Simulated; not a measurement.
**K3Co: a trial structure relaxed**

Aim: relax K3Co from this start, anti-BiF3 (D0_3) type (Fm-3m, No. 225), and see where it ends.

Program: an electronic-structure code. Level of theory: DFT PBE, scalar-relativistic, plane waves, PAW. These are calculated values, not measurements.

## (1) The structure to begin with

Symmetry: Fm-3m, No. 225, cubic system. The conventional cell has a = 8.184 Å, b = 8.184 Å, c = 8.184 Å, α = 90.00°, β = 90.00°, γ = 90.00°. Around K (site symmetry m-3m) lie 8 K at 3.54 Å. K (site symmetry -43m) is surrounded by 4 K at 3.54 Å and 4 Co at 3.54 Å. Around Co (site symmetry m-3m) lie 8 K at 3.54 Å.

Coordinates:

```
K Co
1.0
     0.00000    4.09212    4.09212
     4.09212    0.00000    4.09212
     4.09212    4.09212    0.00000
K Co
3 1
Direct
  0.50000 0.50000 0.50000
  0.25000 0.25000 0.25000
  0.75000 0.75000 0.75000
  0.00000 0.00000 0.00000
```

This is candidate A: anti-BiF3 (D0_3) type (Fm-3m, No. 225).

## (2) Probe: one point at the start (candidate A)

Contents of input.yaml:

```yaml
crystal:
  lattice:
    - [0.0, 4.0921204509, 4.0921204509]
    - [4.0921204509, 0.0, 4.0921204509]
    - [4.0921204509, 4.0921204509, 0.0]
  atoms:
    - { symbol: K, position: [0.5, 0.5, 0.5] }
    - { symbol: K, position: [0.25, 0.25, 0.25] }
    - { symbol: K, position: [0.75, 0.75, 0.75] }
    - { symbol: Co, position: [0.0, 0.0, 0.0], spin: 3.0 }
basis:
  ecutwfc: 420
kpoints:
  mp_grid: { grid: [4, 4, 4] }
hamiltonian:
  xc: pbe
scf:
  occupations: { method: gaussian, width: 0.1 }
  lower_state_search: "off"
output:
  forces: true
  stress: true
  eigenvalues: true
  populations: true
magnetization:
  spin_polarized: true
```

The run is started by

```
dft run input.yaml --threads 1 --pin off --max-ram 2560MiB --backend cpu --events-out ev --progress --plain --runs-dir out
```

Output, cut to the lines that bear on the results:

```text
[...]
SCF converged after 17 iterations
Magnetization: 1.4704 μB (22.7352 up, 21.2648 down)
Absolute magnetization: 2.2545 μB (∫|ρ↑−ρ↓|, with the PAW one-centre terms)
Spin contamination: 0.2605 ħ² per cell (⟨S²⟩ above its minimum at these occupations)
Per-site moments (μB) at R_I (Å): [(-0.040335031619843226, 1.461850609652908), (-0.045448334582879196, 1.4618506096529083), (-0.04544833458287953, 1.461850609652908), (1.8524347182331098, 1.461850609652908)]
Free energy (F): -9735.991854 eV
[...]
E sigma→0 (E₀):  -9735.964806 eV
Entropy (-TS):   -0.054096 eV (-13.524 meV/atom)
Fermi energy:    5.573967 eV
[...]
--- Forces (eV/Å), atoms counted from 1 ---
  atom   1  K      0.00000000    -0.00000000    -0.00000000
  atom   2  K     -0.00000000    -0.00000000     0.00000000
  atom   3  K     -0.00000000    -0.00000000     0.00000000
  atom   4  Co    -0.00000000    -0.00000000     0.00000000
[...]
--- Stress (GPa, compression-positive) ---
        2.528982      -0.000000       0.000000
       -0.000000       2.528982      -0.000000
        0.000000      -0.000000       2.528982
  P = ⅓ Tr σ = 2.5290 GPa (25.290 kbar)
--- Band table (eV; the first three rows and the last of 16) ---
[...]
--- Löwdin populations: 4 sites ---
  site symbol       q [e]    m [muB]
     0      K      8.6522    -0.0393
     1      K      8.7817    -0.1194
     2      K      8.7817    -0.1194
     3     Co     17.3387     1.8651
  spilling = 0.010133 (of n_electrons = 44.000000)
```

Run time: 3.3 s. Hardware: 1 thread of Intel Xeon 6975P-C (Granite Rapids), shared host; peak memory 0.44 GiB.

By site:

```csv
atom,moment in the atom's sphere (μB),Löwdin electrons
K1,-0.04,8.65
K2,-0.05,8.78
K3,-0.05,8.78
Co4,1.85,17.34
```

The Löwdin counts miss 0.45 of the 44 electrons, which the atomic orbitals do not span, so they are no charges.

The probe gives pressure 2.5 GPa, largest force 0.00 eV/Å, gap on this mesh none (metal). The gap decides the next run's mesh: 10×10×10 points.

## (3) Relaxing cell and atoms (candidate A)

Contents of input.yaml:

```yaml
crystal:
  lattice:
    - [0.0, 4.0921204509, 4.0921204509]
    - [4.0921204509, 0.0, 4.0921204509]
    - [4.0921204509, 4.0921204509, 0.0]
  atoms:
    - { symbol: K, position: [0.5, 0.5, 0.5] }
    - { symbol: K, position: [0.25, 0.25, 0.25] }
    - { symbol: K, position: [0.75, 0.75, 0.75] }
    - { symbol: Co, position: [0.0, 0.0, 0.0], spin: 2.04 }
basis:
  ecutwfc: 420
kpoints:
  mp_grid: { grid: [10, 10, 10] }
hamiltonian:
  xc: pbe
scf:
  occupations: { method: gaussian, width: 0.1 }
output:
  forces: true
  stress: true
  eigenvalues: true
  populations: true
  write_density: true
  write_potential: true
  elf: true
  volumetric_format: npy
magnetization:
  spin_polarized: true
relax:
  adjacent_minimum: "off"
  f_tol: 0.01
  max_steps: 80
  cell: { stress_tol: 0.05 }
```

The run is started by

```
dft run input.yaml --threads 1 --pin off --max-ram 2560MiB --backend cpu --events-out ev --progress --plain --runs-dir out
```

Output:

```text
Warning: RAYON_NUM_THREADS=1 ignored (pool sized by the plan → 1); use --threads N
Engine: dft, x86_64-unknown-linux-gnu
Pseudopotentials: kind: paw
Pseudopotential: K, paw, valence charge 9, recommended cutoff 420 eV (normal), K.paw
Pseudopotential: Co, paw, valence charge 17, recommended cutoff 420 eV (normal), Co.paw
Functional definition: PBE
  parameter kappa = 0.804
  parameter beta = 0.06672455060314922
  exchange = pbe_x(kappa = kappa, mu = beta*pi^2/3)
  correlation = pbe_c(beta = beta)
Crystal: 4 atoms, lattice volume = 137.049 Å³
Basis set: ecut = 420 eV, 2733 PW (Γ), exchange–correlation on 80×80×80 points (8 copies of the dense FFT grid, shifted against one another)
Bands: 28, of which v1, the nominal top of the filled ones, is band 22 counted from 1 (21 counted from 0)
Symmetry: 48 space group operations
Space group: Fm-3m (ITA 225), of the structure as read, at distance tolerance 5.2e-5 Å
Magnetic group: BNS 225.116 (UNI 1618), of the structure as read, at distance tolerance 5.2e-5 Å
k-points: 47 of 1000
Non-local potential: K, projectors of the file, l = 0: 3, l = 1: 2, l = 2: 2
Non-local potential: Co, projectors of the file, l = 0: 3, l = 1: 2, l = 2: 3, l = 3: 1
PAW form: soft (Blöchl's): semilocal exchange-correlation on the pseudo side does not see the compensation charge
PAW one-centre angular grid: K, 110 points (default); XC on 64 Gauss nodes
PAW one-centre angular grid: Co, 590 points (default); XC on 64 Gauss nodes
Initial density: superposition of atomic densities (chi_scale 0.1, normalization cell, long waves kept (reshape's long-wave potential 0.00 eV rms))
Starting moments: Σ|m| = 2.04 μB on 1 of 4 sites
Initial wavefunctions: pseudopotential atomic-orbital guess
Functional: x = pbe(κ = 0.804, μ = 0.2195149727645171), c = pbe(β = 0.06672455060314922)
SCF iter   1: F=—  HF=-9736.187868 eV  |F-HF|=—  |Δ(HF+E_count)|=         —  Δρ=4.06e-2 (↑1.64e-2 ↓4.06e-2)  dr2=4.13e0  dr2_m=2.16e-1  M=2.078 μB ∫|m|=2.576 μB  β_m=0.30  ethr=3.10e-3  ⟨swp⟩=6.5  Hψ=11452  notcnv=0
Mixer restart at iter 1: flushing history
preconditioner: auto → Kerker (q_TF=auto, 2.258 Å⁻¹)  [metal: Δε(μ)=0.004 eV  Ē_g=11.493 eV  σ=0.100 eV  W_gap=0.02  n_scr=26 (ndim 8)  ℏωp=17.4 eV  f_vac=0.000  D(μ)=12.13/eV (n_scr^D=168)]
spin=Collinear: Kerker preconditioning applied to the charge; magnetization (m = ρ↑ − ρ↓) channel mixes plain (no charge-response kernel on spin).
SCF iter   2: F=—  HF=-9735.243403 eV  |F-HF|=—  |Δ(HF+E_count)|=   9.44e-1  Δρ=1.44e-2 (↑1.39e-2 ↓1.44e-2)  dr2=2.07e-1  dr2_m=1.19e-1  M=1.947 μB ∫|m|=2.484 μB  β_m=0.31  ethr=3.10e-3  ⟨swp⟩=2.5  Hψ=4667  notcnv=0  defer=64
SCF iter   3: F=—  HF=-9735.728845 eV  |F-HF|=—  |Δ(HF+E_count)|=         —  Δρ=2.44e-2 (↑9.76e-3 ↓2.44e-2)  dr2=5.25e-1  dr2_m=3.11e-1  M=2.216 μB ∫|m|=2.715 μB  β_m=1.00  ethr=4.71e-4  ⟨swp⟩=2.0  Hψ=4381  notcnv=0  defer=70
Mixer restart at iter 3: flushing history
SCF iter   4: F=—  HF=-9735.632104 eV  |F-HF|=—  |Δ(HF+E_count)|=   9.67e-2  Δρ=5.09e-2 (↑1.40e-2 ↓5.09e-2)  dr2=4.04e0  dr2_m=4.56e-1  M=1.731 μB ∫|m|=2.127 μB  β_m=0.31  ethr=1.14e-4  ⟨swp⟩=3.3  Hψ=6200  notcnv=0  defer=71
SCF iter   5: F=—  HF=-9735.976635 eV  |F-HF|=—  |Δ(HF+E_count)|=   3.45e-1  Δρ=1.26e-2 (↑9.44e-3 ↓1.26e-2)  dr2=1.18e-1  dr2_m=1.43e-1  M=1.797 μB ∫|m|=2.285 μB  β_m=0.34  ethr=1.14e-4  ⟨swp⟩=3.0  Hψ=6886  notcnv=0  defer=80
SCF iter   6: F=—  HF=-9735.983620 eV  |F-HF|=—  |Δ(HF+E_count)|=   6.98e-3  Δρ=1.39e-2 (↑5.01e-3 ↓1.39e-2)  dr2=2.21e-1  dr2_m=1.08e-1  M=1.743 μB ∫|m|=2.206 μB  β_m=0.44  ethr=1.14e-4  ⟨swp⟩=2.0  Hψ=3861  notcnv=0  defer=79
SCF iter   7: F=—  HF=-9736.017408 eV  |F-HF|=—  |Δ(HF+E_count)|=   3.38e-2  Δρ=6.20e-3 (↑6.20e-3 ↓2.96e-3)  dr2=4.91e-2  dr2_m=4.03e-3  M=1.673 μB ∫|m|=2.144 μB  β_m=0.81  ethr=1.14e-4  ⟨swp⟩=3.0  Hψ=5742  notcnv=0  defer=79
SCF iter   8: F=—  HF=-9736.016312 eV  |F-HF|=—  |Δ(HF+E_count)|=   1.10e-3  Δρ=2.49e-3 (↑4.24e-4 ↓2.49e-3)  dr2=5.56e-3  dr2_m=1.93e-3  M=1.695 μB ∫|m|=2.172 μB  β_m=0.71  ethr=1.12e-4  ⟨swp⟩=2.0  Hψ=5907  notcnv=0  defer=79
SCF iter   9: F=—  HF=-9736.015547 eV  |F-HF|=—  |Δ(HF+E_count)|=   7.65e-4  Δρ=9.11e-4 (↑9.11e-4 ↓4.07e-4)  dr2=2.56e-3  dr2_m=9.26e-5  M=1.693 μB ∫|m|=2.166 μB  β_m=0.86  ethr=1.26e-5  ⟨swp⟩=2.0  Hψ=4742  notcnv=0  defer=79
SCF iter  10: F=—  HF=-9736.015420 eV  |F-HF|=—  |Δ(HF+E_count)|=   1.27e-4  Δρ=4.12e-4 (↑2.11e-4 ↓4.12e-4)  dr2=4.49e-4  dr2_m=1.40e-5  M=1.698 μB ∫|m|=2.180 μB  β_m=0.93  ethr=5.82e-6  ⟨swp⟩=2.0  Hψ=3261  notcnv=0  defer=79
SCF iter  11: F=—  HF=-9736.015438 eV  |F-HF|=—  |Δ(HF+E_count)|=   1.86e-5  Δρ=2.18e-4 (↑1.59e-4 ↓2.18e-4)  dr2=1.63e-4  dr2_m=1.29e-6  M=1.698 μB ∫|m|=2.181 μB  β_m=0.96  ethr=1.02e-6  ⟨swp⟩=1.9  Hψ=2910  notcnv=0  defer=79
SCF iter  12: F=—  HF=-9736.015436 eV  |F-HF|=—  |Δ(HF+E_count)|=   2.73e-6  Δρ=4.42e-5 (↑4.42e-5 ↓3.03e-5)  dr2=1.14e-6  dr2_m=1.62e-6  M=1.698 μB ∫|m|=2.181 μB  β_m=0.98  ethr=3.70e-7  ⟨swp⟩=2.0  Hψ=3136  notcnv=0  defer=79
SCF iter  13: F=—  HF=-9736.015429 eV  |F-HF|=—  |Δ(HF+E_count)|=   6.18e-6  Δρ=9.13e-6 (↑7.72e-6 ↓9.13e-6)  dr2=3.99e-7  dr2_m=1.76e-9  M=1.697 μB ∫|m|=2.180 μB  β_m=0.99  ethr=2.60e-9  ⟨swp⟩=2.3  Hψ=3772  notcnv=0  defer=79
SCF iter  14: F=—  HF=-9736.015429 eV  |F-HF|=—  |Δ(HF+E_count)|=   4.65e-9  Δρ=8.10e-6 (↑1.74e-6 ↓8.10e-6)  dr2=1.21e-7  dr2_m=1.37e-8  M=1.698 μB ∫|m|=2.180 μB  β_m=1.00  ethr=9.07e-10  ⟨swp⟩=1.5  Hψ=2809  notcnv=0  defer=79
SCF iter  15: F=—  HF=-9736.015429 eV  |F-HF|=—  |Δ(HF+E_count)|=   2.14e-9  Δρ=1.08e-6 (↑5.94e-7 ↓1.08e-6)  dr2=1.55e-9  dr2_m=7.28e-10  M=1.698 μB ∫|m|=2.180 μB  β_m=0.99  ethr=2.75e-10  ⟨swp⟩=2.0  Hψ=3253  notcnv=0  defer=79
SCF iter  16: F=-9736.015429 eV  HF=-9736.015429 eV  |F-HF|=3.33e-10  |Δ(HF+E_count)|=  6.37e-11  Δρ=5.00e-7 (↑7.55e-8 ↓5.00e-7)  dr2=3.83e-10  dr2_m=6.29e-11  M=1.698 μB ∫|m|=2.180 μB  ethr=3.52e-12  ⟨swp⟩=8.8  Hψ=16253  notcnv=0
SCF 1 converged in 16 iterations: F = -9736.015429 eV  dr2 = 3.83e-10
relax step   1: F+E_penalty+E_count = -9736.01542941 eV  Δ(F+E_penalty+E_count) = +0.000e0 eV  max|allowed force component| = 1.041e-17 eV/Å  Δτ_max = 0.0000 Å  P = +2.629 GPa  Ω = 137.049 Å³  (16 SCF iters, dr2 threshold 1.00e-7 eV, accepted)
[... from here on, the SCF cycles and remarks between the steps are left out ...]
relax step   2: F+E_penalty+E_count = -9736.14729655 eV  Δ(F+E_penalty+E_count) = -1.319e-1 eV  max|allowed force component| = 6.765e-17 eV/Å  Δτ_max = 0.0000 Å  P = +1.660 GPa  Ω = 147.071 Å³  energy of the carried Pulay correction = -9.733e-4 eV  (9 SCF iters, dr2 threshold 4.00e-7 eV, accepted)
relax step   3: F+E_penalty+E_count = -9736.26005462 eV  Δ(F+E_penalty+E_count) = -1.128e-1 eV  max|allowed force component| = 7.691e-17 eV/Å  Δτ_max = 0.0000 Å  P = +0.169 GPa  Ω = 168.068 Å³  energy of the carried Pulay correction = -2.806e-3 eV  (11 SCF iters, dr2 threshold 4.00e-7 eV, accepted)
relax step   4: F+E_penalty+E_count = -9736.26126173 eV  Δ(F+E_penalty+E_count) = -1.207e-3 eV  max|allowed force component| = 5.493e-17 eV/Å  Δτ_max = 0.0000 Å  P = -0.002 GPa  Ω = 170.826 Å³  energy of the carried Pulay correction = -3.029e-3 eV  (8 SCF iters, dr2 threshold 7.12e-8 eV, accepted)
relax step   5: F+E_penalty+E_count = -9736.27874910 eV  Δ(F+E_penalty+E_count) = -1.749e-2 eV  max|allowed force component| = 6.765e-17 eV/Å  Δτ_max = 0.0000 Å  P = +0.243 GPa  Ω = 170.826 Å³  stress off target by 2.43e-1 GPa  SCF on the basis re-selected at this cell (its energy is not comparable with the rows above)  (15 SCF iters)
relax step   6: F+E_penalty+E_count = -9736.28244874 eV  Δ(F+E_penalty+E_count) = -3.700e-3 eV  max|allowed force component| = 6.823e-17 eV/Å  Δτ_max = 0.0000 Å  P = +0.086 GPa  Ω = 174.833 Å³  energy of the carried Pulay correction = -3.715e-4 eV  (7 SCF iters, dr2 threshold 1.47e-7 eV, accepted)
relax step   7: F+E_penalty+E_count = -9736.28283367 eV  Δ(F+E_penalty+E_count) = -3.849e-4 eV  max|allowed force component| = 6.592e-17 eV/Å  Δτ_max = 0.0000 Å  P = +0.013 GPa  Ω = 176.864 Å³  energy of the carried Pulay correction = -6.079e-4 eV  (8 SCF iters, dr2 threshold 1.85e-8 eV, accepted)
relax step   8: F+E_penalty+E_count = -9736.28333268 eV  Δ(F+E_penalty+E_count) = -4.990e-4 eV  max|allowed force component| = 6.881e-17 eV/Å  Δτ_max = 0.0000 Å  P = +0.008 GPa  Ω = 176.864 Å³  stress off target by 7.56e-3 GPa  SCF on the basis re-selected at this cell (its energy is not comparable with the rows above)  (12 SCF iters)
basis re-selected at this cell: Δ(F+E_penalty+E_count) = -4.990e-4 eV, ΔP = -0.005 GPa vs the last step (what re-selecting the basis moved, of the pressure what is left beyond the Pulay correction that the steps carried, after the strain that the cell walked since its last selection, with what the two solves' SCF thresholds leave and, on support functions, any second-order correction that the steps lacked; it is no measure of the basis error at this ecutwfc). This SCF's stress stands 7.56e-3 GPa from its target on what of the cell is left free (relax.cell.stress_tol is 5.00e-2 GPa) and its largest allowed force component is 6.88e-17 eV/Å (relax.f_tol is 1.00e-2 eV/Å): within both
SCF converged after 12 iterations
Magnetization: 1.8206 μB (22.9103 up, 21.0897 down)
Absolute magnetization: 2.3884 μB (∫|ρ↑−ρ↓|, with the PAW one-centre terms)
Spin contamination: 0.2008 ħ² per cell (⟨S²⟩ above its minimum at these occupations)
Per-site moments (μB) at R_I (Å): [(-0.025070887687473887, 1.591565472927389), (-0.03464504933529824, 1.5915654729273898), (-0.03464504933529817, 1.591565472927389), (2.095714674199439, 1.5915654729273896)]
Free energy (F): -9736.283333 eV
Harris-Foulkes:  -9736.283333 eV  (|F-HF|=3.64e-12)
Internal energy: -9736.229097 eV  (E = F + TS)
E sigma→0 (E₀):  -9736.256215 eV
Entropy (-TS):   -0.054236 eV (-13.559 meV/atom)
Fermi energy:    3.779214 eV
--- Per-component energies (eV) ---
  E_band       = -854.487082
  E_kinetic    = 1206.887717
  E_local      = -6780.101746  (includes V_loc(G=0)·N_el)
  E_nonlocal   = 506.647300
  E_hartree    = 2746.134600
  E_xc         = -556.551998
  E_vxc        = -689.053735  (∫ρ·V_xc dr)
  E_paw        = -3869.771640  (= ΣΔE_a)
  E_vpaw       = -591.135870  (= ΣTr[D̂ρ^β])
  E_aug_tail   = 0.000080  (compensation charges beyond the density's cutoff)
  E_ewald      = -2989.473411
  E_smearing   = -0.054236  (= −TS)
  E_closure    = 0.000000  (closes the sum)
  Σ components = -9736.283333   (vs F -9736.283333, Δ=0.00e0)
--- Forces (eV/Å), atoms counted from 1 ---
  atom   1  K      0.00000000     0.00000000     0.00000000
  atom   2  K      0.00000000     0.00000000     0.00000000
  atom   3  K     -0.00000000    -0.00000000    -0.00000000
  atom   4  Co    -0.00000000    -0.00000000    -0.00000000
  max |Σ_I F_I| component: 9.25e-18 eV/Å
--- Stress (GPa, compression-positive) ---
        0.007562       0.000000       0.000000
        0.000000       0.007562       0.000000
        0.000000       0.000000       0.007562
  P = ⅓ Tr σ = 0.0076 GPa (0.076 kbar)
--- Band table (eV; the first three rows and the last of 94) ---
  k-point 0 ↑: bands = ["-91.9385", "-55.2528", "-55.2528", "-55.2528", "-28.4017", "-27.8829", "-27.8757", "-11.9109", "-11.9109", "-11.9109", "-11.4078", "-11.4078", "-11.4078", "-11.3445", "-11.3445", "-11.3445", "0.5998", "1.4751", "1.4751", "1.4751", "2.0933", "2.0933", "5.2016", "5.2016", "5.2016", "5.8934", "6.2066", "6.2066"]
[... 3 lines left out ...]
--- Relaxed structure (6 steps of the walk, 6 accepted, 2 SCFs on fresh bases) ---
  F+E_penalty+E_count = -9736.28333268 eV   max|allowed force component| = 6.881e-17 eV/Å   (the final SCF, on the basis selected at the relaxed cell)
  cell:  # Å, volume = 176.8641 Å³
    - [3.264222464241532e-34, 4.455227899285055, 4.455227899285055]
    - [4.455227899285055, 1.2897660702599168e-33, 4.455227899285055]
    - [4.455227899285055, 4.455227899285055, 3.932990287891284e-34]
  atoms:
    - { symbol: K, position: [0.5, 0.5, 0.5] }
    - { symbol: K, position: [0.25, 0.25, 0.25] }
    - { symbol: K, position: [0.7499999999999999, 0.7499999999999999, 0.7499999999999999] }
    - { symbol: Co, position: [1.068446568765313e-34, -3.33066079795783e-35, -1.2063304104471e-34] }
--- Löwdin populations: 4 sites ---
  site symbol       q [e]    m [muB]
     0      K      8.7287    -0.0200
     1      K      8.8346    -0.0960
     2      K      8.8346    -0.0960
     3     Co     17.2473     2.1085
  spilling = 0.008065 (of n_electrons = 44.000000)
```

Wall time 1.8 min (1 thread of Intel Xeon 6975P-C (Granite Rapids), shared host); peak memory 0.73 GiB.

The steps of the relaxation:

| step | energy from step 1 (eV/cell) | largest force component (eV/Å) | pressure (GPa) | volume (Å³) |
| --- | --- | --- | --- | --- |
| 1 | 0.0000 | 0.0000 | 2.63 | 137.05 |
| 2 | -0.1319 | 0.0000 | 1.66 | 147.07 |
| 3 | -0.2446 | 0.0000 | 0.17 | 168.07 |
| 4 | -0.2458 | 0.0000 | 0.00 | 170.83 |
| 5 | -0.2633 | 0.0000 | 0.24 | 170.83 |
| 6 | -0.2670 | 0.0000 | 0.09 | 174.83 |
| 7 | -0.2674 | 0.0000 | 0.01 | 176.86 |
| 8 | -0.2679 | 0.0000 | 0.01 | 176.86 |

Step 1 is the start. Steps 5, 8 each repeat the geometry before them on a plane-wave basis chosen anew, so the energy can jump there without any move.

Lengths and angles in the start's conventional setting:

|  | before | after | change |
| --- | --- | --- | --- |
| a (Å) | 8.184 | 8.910 | +8.9 % |
| b (Å) | 8.184 | 8.910 | +8.9 % |
| c (Å) | 8.184 | 8.910 | +8.9 % |
| volume (Å³/atom) | 34.26 | 44.22 | +29.1 % |
| shortest distance (Å) | 3.544 | 3.858 | +8.9 % |
| space group (0.01 Å) | Fm-3m | Fm-3m | same |

The run keeps the 48 symmetry operations of the start, so it could not have lowered the symmetry.

Per atom:

```csv
atom,moment in the atom's sphere (μB),Löwdin electrons
K1,-0.03,8.73
K2,-0.03,8.83
K3,-0.03,8.83
Co4,2.10,17.25
```

The Löwdin counts miss 0.35 of the 44 electrons, which the atomic orbitals do not span, so they are no charges.

The maps below are laid out on this run's own conventional cell (a, b, c = 8.910, 8.910, 8.910 Å).

Density in a lattice plane of the grid's cell (edges 8.91 and 8.91 Å, at 0.000 of the third edge), which holds K and Co.

Ten even steps from ' ' (0.02 e/Å³) to '@' (57.31 e/Å³):
```
::                                              
                                                
                                                
                                                
                                                
                                                
                                                
                                                
                        ::                      
                      --@@--                    
                        ::                      
                                                
                                                
                                                
                                                
                                                
                                                
                                                
::                                              
@@--                                          --
```
Columns run along the first of these edges and rows up along the second, over one cell in 24 and 20 even steps from the bottom left corner. Atoms in the plane (fractional): K at (0.00, 0.50), K at (0.50, 0.00), Co at (0.00, 0.00), Co at (0.50, 0.50).

ELF in the same plane.

Ten even steps from ' ' (0.04) to '@' (0.98):
```
##==..::--==--    --%%%%%%%%%%--    --==--::..==
::....::------..    --######--    ..------::....
------------::..        ..        ..::----------
======--::::........          ........::::--====
------::::......::::----------::::......::::----
      ........::::--==========--::::........    
..        ..::----------------------::..        
####--    ..------::....::....::------..    --##
%%%%%%--    --==--::..==##==..::--==--    --%%%%
++%%%%==    --====::--%%@@%%--::====--    ==%%%%
%%%%%%--    --==--::..==##==..::--==--    --%%%%
####--    ..------::....::....::------..    --##
..        ..::----------------------::..        
      ........::::--==========--::::........    
------::::......::::----------::::......::::----
======--::::........          ........::::--====
------------::..        ..        ..::----------
::....::------..    --######--    ..------::....
##==..::--==--    --%%%%%%%%%%--    --==--::..==
@@%%--::====--    ==%%%%++%%%%==    --====::--%%
```
Columns run along the first of these edges and rows up along the second, over one cell in 24 and 20 even steps from the bottom left corner. Atoms in the plane (fractional): K at (0.00, 0.50), K at (0.50, 0.00), Co at (0.00, 0.00), Co at (0.50, 0.50).

Both are smooth fields of the valence electrons: close to the nuclei they are not physical.

Spin density (up less down) in a lattice plane of the grid's cell (edges 8.91 and 8.91 Å, at 0.000 of the third edge), which holds K and Co.

Ten even steps from ' ' (0.00 e/Å³) to '@' (8.08 e/Å³):
```
..                                              
                                                
                                                
                                                
                                                
                                                
                                                
                                                
                        ..                      
                      ::@@::                    
                        ..                      
                                                
                                                
                                                
                                                
                                                
                                                
                                                
..                                              
@@::                                          ::
```
Columns run along the first of these edges and rows up along the second, over one cell in 24 and 20 even steps from the bottom left corner. Atoms in the plane (fractional): K at (0.00, 0.50), K at (0.50, 0.00), Co at (0.00, 0.00), Co at (0.50, 0.50).

The highest ELF values outside the cores: 0.48 between the atoms, 1.9 Å from Co.

(Continued in part 2 of 2.)
